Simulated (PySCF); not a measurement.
# 2,2-dimethylbutanenitrile (C₆H₁₁N): NMR shifts and electronic excitations in gas and solvents

Aim: compute the NMR shifts and electronic excitations of 2,2-dimethylbutanenitrile (C₆H₁₁N) (`CCC(C)(C)C#N`), and see what a dielectric continuum does where one was used.

The runs use PySCF 2.14.0, with density-fitted response routines of our own; the level of theory stands in each step. All values are computed, except where a source is named. Atoms count from 0, in the outputs and in this text.

### 1 Starting geometry

18 atoms, charge 0, multiplicity 1; geometry from: GFN2-xTB. The atoms were then displaced at random by about 0.01 Å, so the start is not that level's minimum.

Bonds of the start (Å): C0–C1 1.52, C1–C2 1.56, C2–C3 1.50, C2–C4 1.53, C2–C5 1.46, C5–N6 1.14, C0–H7 1.10, C0–H8 1.13, C0–H9 1.06, C1–H10 1.09, C1–H11 1.10, C3–H12 1.07, C3–H13 1.14, C3–H14 1.09, C4–H15 1.10, C4–H16 1.09, C4–H17 1.07.

### 2 Geometry optimisation at PBE0-D3(BJ)/def2-SVP

What the job is given:

```
{"job": {"xc": "PBE0", "basis": "def2-SVP", "d3": "d3bj", "grid": 1, "shake": 0.01, "kind": "geom"}, "charge": 0, "multiplicity": 1}
C      1.972950     0.705490    -0.110460
C      0.995050    -0.359240     0.373280
C     -0.508610    -0.043330     0.117090
C     -1.327520    -1.126490     0.765410
C     -0.810100     0.061170    -1.381050
C     -0.815490     1.228900     0.753070
N     -1.061130     2.218160     1.253680
H      1.937040     0.831970    -1.202060
H      1.692620     1.697230     0.345320
H      2.969540     0.482480     0.182810
H      1.228650    -1.304530    -0.107520
H      1.152200    -0.490860     1.456900
H     -1.203980    -1.177280     1.830110
H     -2.432790    -0.911300     0.621250
H     -1.138060    -2.105430     0.323050
H     -0.280990     0.917440    -1.816810
H     -1.872820     0.231800    -1.519650
H     -0.524090    -0.844210    -1.870150
```

Run with:

```bash
$ OMP_NUM_THREADS=1 python probes_run.py task.json out
```

One launch serves the whole session: the jobs run in the order shown.

The log of the run:

```text
step   0  E = -289.44926458  max force = 0.051296
step   1  E = -289.45555018  max force = 0.007420
step   2  E = -289.45585234  max force = 0.001487
step   3  E = -289.45593159  max force = 0.000972
step   4  E = -289.45599055  max force = 0.001644
step   5  E = -289.45603207  max force = 0.001064
step   6  E = -289.45604566  max force = 0.000198
optimisation converged
```

It took 34 s on 1 thread of AMD EPYC 9R45, shared host; peak memory 0.64 GiB.

Relaxation path:

```
step  energy from step 0 (eV)  largest force component (eV/Å)
   0                   0.0000                          2.6377
   1                  -0.1710                          0.3816
   2                  -0.1793                          0.0765
   3                  -0.1814                          0.0500
   4                  -0.1830                          0.0845
   5                  -0.1842                          0.0547
   6                  -0.1845                          0.0102
```

Close pairs (by a distance rule), those that changed most:

```
  bond  before (Å)  after (Å)  change (Å)
 C0–H9       1.063      1.100      +0.037
C3–H13       1.135      1.100      -0.036
C4–H17       1.068      1.101      +0.033
 C2–C3       1.505      1.535      +0.030
C3–H12       1.073      1.100      +0.027
 C0–H8       1.127      1.101      -0.026
 C5–N6       1.136      1.158      +0.022
C1–H10       1.086      1.104      +0.018
```

The final coordinates are the input of the step that follows.

```
                         at the end point                value
  point group (found at 0.08 Å tolerance)                   C1
rotational constants (GHz, main isotopes)  2.792, 2.424, 1.845
                        dipole moment (D)                 3.87
```

### 3 Shielding tensors: PBE0/pcSseg-1 in chloroform

What the job is given:

```
{"job": {"kind": "nmr", "xc": "PBE0", "basis": "pcSseg-1", "solvent": "chloroform", "pop": true}, "charge": 0, "multiplicity": 1}
C      1.985170     0.668443    -0.125399
C      0.982581    -0.342809     0.403399
C     -0.503083    -0.019169     0.129357
C     -1.389483    -1.085428     0.786739
C     -0.795143     0.051124    -1.375896
C     -0.821603     1.285194     0.731723
N     -1.067533     2.312598     1.205603
H      1.980926     0.721831    -1.224265
H      1.775461     1.677236     0.263272
H      3.004601     0.397965     0.186082
H      1.176487    -1.338397    -0.031439
H      1.109396    -0.453092     1.493114
H     -1.202806    -1.144354     1.868888
H     -2.455875    -0.866361     0.632441
H     -1.170148    -2.068916     0.343801
H     -0.221628     0.849746    -1.865959
H     -1.862818     0.239675    -1.559040
H     -0.527486    -0.908225    -1.845062
```

Method: GIAO PBE0/pcSseg-1 NMR shielding, non-relativistic, IEF-PCM chloroform.

The log of the run:

```text
coarse grid: 14400 points
cycle   1  E = -289.5221189874  dE =  5.322e-01  |g| = 4.884e-01  |ddm| = 3.575e+00
cycle   2  E = -289.4389384005  dE =  8.318e-02  |g| = 8.061e-01  |ddm| = 9.903e-01
cycle   3  E = -289.5742750031  dE = -1.353e-01  |g| = 1.725e-01  |ddm| = 6.235e-01
cycle   4  E = -289.5810126749  dE = -6.738e-03  |g| = 3.243e-02  |ddm| = 1.401e-01
cycle   5  E = -289.5812407680  dE = -2.281e-04  |g| = 7.592e-03  |ddm| = 3.228e-02
cycle   6  E = -289.5812546611  dE = -1.389e-05  |g| = 1.300e-03  |ddm| = 7.814e-03
cycle   7  E = -289.5812550109  dE = -3.498e-07  |g| = 4.586e-04  |ddm| = 1.332e-03
final grid: 137336 points
cycle   8  E = -289.6238949506  dE = -4.584e-05  |g| = 8.169e-03  |ddm| = 3.944e-02
cycle   9  E = -289.6238909923  dE =  3.958e-06  |g| = 9.093e-03  |ddm| = 1.472e-02
cycle  10  E = -289.6239120660  dE = -2.107e-05  |g| = 1.299e-03  |ddm| = 7.759e-03
cycle  11  E = -289.6239123791  dE = -3.130e-07  |g| = 4.869e-04  |ddm| = 1.232e-03
cycle  12  E = -289.6239124270  dE = -4.788e-08  |g| = 1.062e-04  |ddm| = 3.587e-04
cycle  13  E = -289.6239124295  dE = -2.574e-09  |g| = 2.188e-05  |ddm| = 9.394e-05
cycle  14  E = -289.6239124296  dE = -9.868e-11  |g| = 5.832e-06  |ddm| = 2.063e-05
converged SCF energy = -289.6239124296

GIAO shielding tensors (ppm)
atom      isotropic    diamagn.    paramagn.     s11        s22        s33       span
  0 C      173.214     246.914     -73.700    163.562    170.552    185.526     21.964
  1 C      147.426     247.459    -100.033    133.082    139.572    169.624     36.542
  2 C      151.295     246.843     -95.548    138.089    151.832    163.965     25.876
  3 C      154.254     245.566     -91.312    136.462    141.163    185.138     48.676
  4 C      159.107     246.930     -87.823    140.600    152.118    184.603     44.003
  5 C       50.292     262.522    -212.229    -73.814    -70.810    295.500    369.314
  6 N      -19.724     342.831    -362.555   -180.664   -167.499    288.991    469.655
  7 H       30.128      30.007       0.121     25.248     29.295     35.839     10.591
  8 H       30.057      30.198      -0.142     25.382     29.346     35.441     10.059
  9 H       30.110      27.893       2.217     25.328     27.134     37.867     12.539
 10 H       30.027      31.882      -1.855     25.453     29.647     34.982      9.530
 11 H       29.645      31.687      -2.042     24.625     29.673     34.638     10.013
 12 H       29.819      29.453       0.366     25.947     27.597     35.915      9.968
 13 H       29.736      29.142       0.594     25.854     27.358     35.997     10.143
 14 H       30.134      29.746       0.388     26.424     27.789     36.190      9.766
 15 H       29.551      30.530      -0.979     24.959     28.858     34.836      9.878
 16 H       29.891      29.843       0.048     26.060     27.708     35.905      9.845
 17 H       30.480      30.517      -0.037     26.901     27.575     36.963     10.063
```

Wall time 13 s (1 thread of AMD EPYC 9R45, shared host); peak memory 0.94 GiB.

Shifts follow as δ = σ(reference) − σ, with reference shieldings (ppm) from runs at the same level and on the same kind of geometry: 1H TMS 31.25, 13C TMS 185.2, 15N NH3 267.8. The references are single molecules in the same continuum, so shifts against H2O, NH3, PH3, H3PO4 or CFCl3 are not on the usual liquid scales and can be off by tens of ppm. Atoms listed in one row are averaged.

```
                       atoms                           environment  σ (ppm)  δ (ppm)
                          C5                        nitrile carbon     50.3    134.9
                          C1                               sp3 CH2    147.4     37.7
                          C2  quaternary sp3 carbon α to a nitrile    151.3     33.9
                      C3, C4                         methyl carbon    156.7     28.5
                          C0                         methyl carbon    173.2     12.0
                    H10, H11                hydrogen on an sp3 CH2    29.84     1.41
H12, H13, H14, H15, H16, H17           hydrogen on a methyl carbon    29.94     1.31
                  H7, H8, H9           hydrogen on a methyl carbon    30.10     1.15
                          N6                      nitrile nitrogen    -19.7    287.5
```

Charges from the same density, by scheme (e):

```
 atoms  Mulliken    IAO  Hirshfeld  ESP fit
    C0     -0.28  -0.42      -0.12    -0.40
    C1     -0.16  -0.24      -0.06     0.08
    C2     -0.64   0.02       0.05     0.33
C3, C4     -0.15  -0.40      -0.11    -0.58
    C5      0.24   0.16       0.10     0.37
    N6     -0.32  -0.31      -0.28    -0.56
```

Mayer bond orders: C0–C1 1.06, C1–C2 0.98, C2–C3 1.02, C2–C4 1.00, C2–C5 0.92, C5–N6 3.06.

### 4 Shielding tensors: PBE0/pcSseg-1 in dichloromethane

The job, as its differences from that of step 3:

```diff
@@ -1,2 +1,2 @@
-{"job": {"kind": "nmr", "xc": "PBE0", "basis": "pcSseg-1", "solvent": "chloroform", "pop": true}, "charge": 0, "multiplicity": 1}
+{"job": {"kind": "nmr", "xc": "PBE0", "basis": "pcSseg-1", "solvent": "dichloromethane", "pop": false}, "charge": 0, "multiplicity": 1}
 C      1.985170     0.668443    -0.125399
```

Method: GIAO PBE0/pcSseg-1 NMR shielding, non-relativistic, IEF-PCM dichloromethane.

The log of the run:

```text
coarse grid: 14400 points
cycle   1  E = -289.5241943589  dE =  5.302e-01  |g| = 4.864e-01  |ddm| = 3.575e+00
cycle   2  E = -289.4454749773  dE =  7.872e-02  |g| = 7.914e-01  |ddm| = 9.777e-01
cycle   3  E = -289.5758887782  dE = -1.304e-01  |g| = 1.691e-01  |ddm| = 6.086e-01
cycle   4  E = -289.5823546105  dE = -6.466e-03  |g| = 3.162e-02  |ddm| = 1.368e-01
cycle   5  E = -289.5825718523  dE = -2.172e-04  |g| = 7.385e-03  |ddm| = 3.085e-02
cycle   6  E = -289.5825849816  dE = -1.313e-05  |g| = 1.263e-03  |ddm| = 7.544e-03
cycle   7  E = -289.5825853127  dE = -3.310e-07  |g| = 4.440e-04  |ddm| = 1.287e-03
final grid: 137336 points
cycle   8  E = -289.6252182052  dE = -4.583e-05  |g| = 8.163e-03  |ddm| = 3.937e-02
cycle   9  E = -289.6252143817  dE =  3.824e-06  |g| = 9.061e-03  |ddm| = 1.470e-02
cycle  10  E = -289.6252353361  dE = -2.095e-05  |g| = 1.247e-03  |ddm| = 7.683e-03
cycle  11  E = -289.6252356211  dE = -2.849e-07  |g| = 4.812e-04  |ddm| = 1.193e-03
cycle  12  E = -289.6252356678  dE = -4.673e-08  |g| = 1.057e-04  |ddm| = 3.527e-04
cycle  13  E = -289.6252356704  dE = -2.548e-09  |g| = 2.157e-05  |ddm| = 9.252e-05
cycle  14  E = -289.6252356705  dE = -9.936e-11  |g| = 5.748e-06  |ddm| = 2.041e-05
converged SCF energy = -289.6252356705

GIAO shielding tensors (ppm)
atom      isotropic    diamagn.    paramagn.     s11        s22        s33       span
  0 C      173.246     246.988     -73.743    163.537    170.623    185.578     22.041
  1 C      147.585     247.456     -99.871    133.167    139.777    169.811     36.644
  2 C      151.135     246.909     -95.773    137.717    151.488    164.200     26.483
  3 C      154.436     245.569     -91.133    136.612    141.377    185.318     48.706
  4 C      159.264     246.947     -87.683    140.798    152.231    184.764     43.966
  5 C       49.441     262.519    -213.078    -75.007    -72.024    295.355    370.361
  6 N      -16.728     343.177    -359.905   -176.412   -163.259    289.487    465.898
  7 H       30.101      30.000       0.101     25.220     29.264     35.819     10.598
  8 H       30.107      30.265      -0.159     25.437     29.404     35.479     10.042
  9 H       30.097      27.892       2.205     25.314     27.117     37.860     12.546
 10 H       29.976      31.832      -1.856     25.385     29.582     34.960      9.576
 11 H       29.631      31.678      -2.047     24.597     29.659     34.638     10.041
 12 H       29.813      29.443       0.370     25.926     27.590     35.922      9.996
 13 H       29.729      29.127       0.602     25.833     27.352     36.003     10.170
 14 H       30.085      29.692       0.393     26.357     27.737     36.162      9.805
 15 H       29.548      30.526      -0.979     24.945     28.852     34.846      9.901
 16 H       29.882      29.832       0.050     26.038     27.699     35.910      9.873
 17 H       30.428      30.466      -0.039     26.834     27.517     36.932     10.099
```

Wall time 12 s (1 thread of AMD EPYC 9R45, shared host); peak memory 0.93 GiB.

Key values: δ C5 135.9, C1 37.7, C2 34.2, C3 28.5, H10 1.44, H12 1.33 ppm (means over like atoms).

(Part 1 of 2 ends here.)
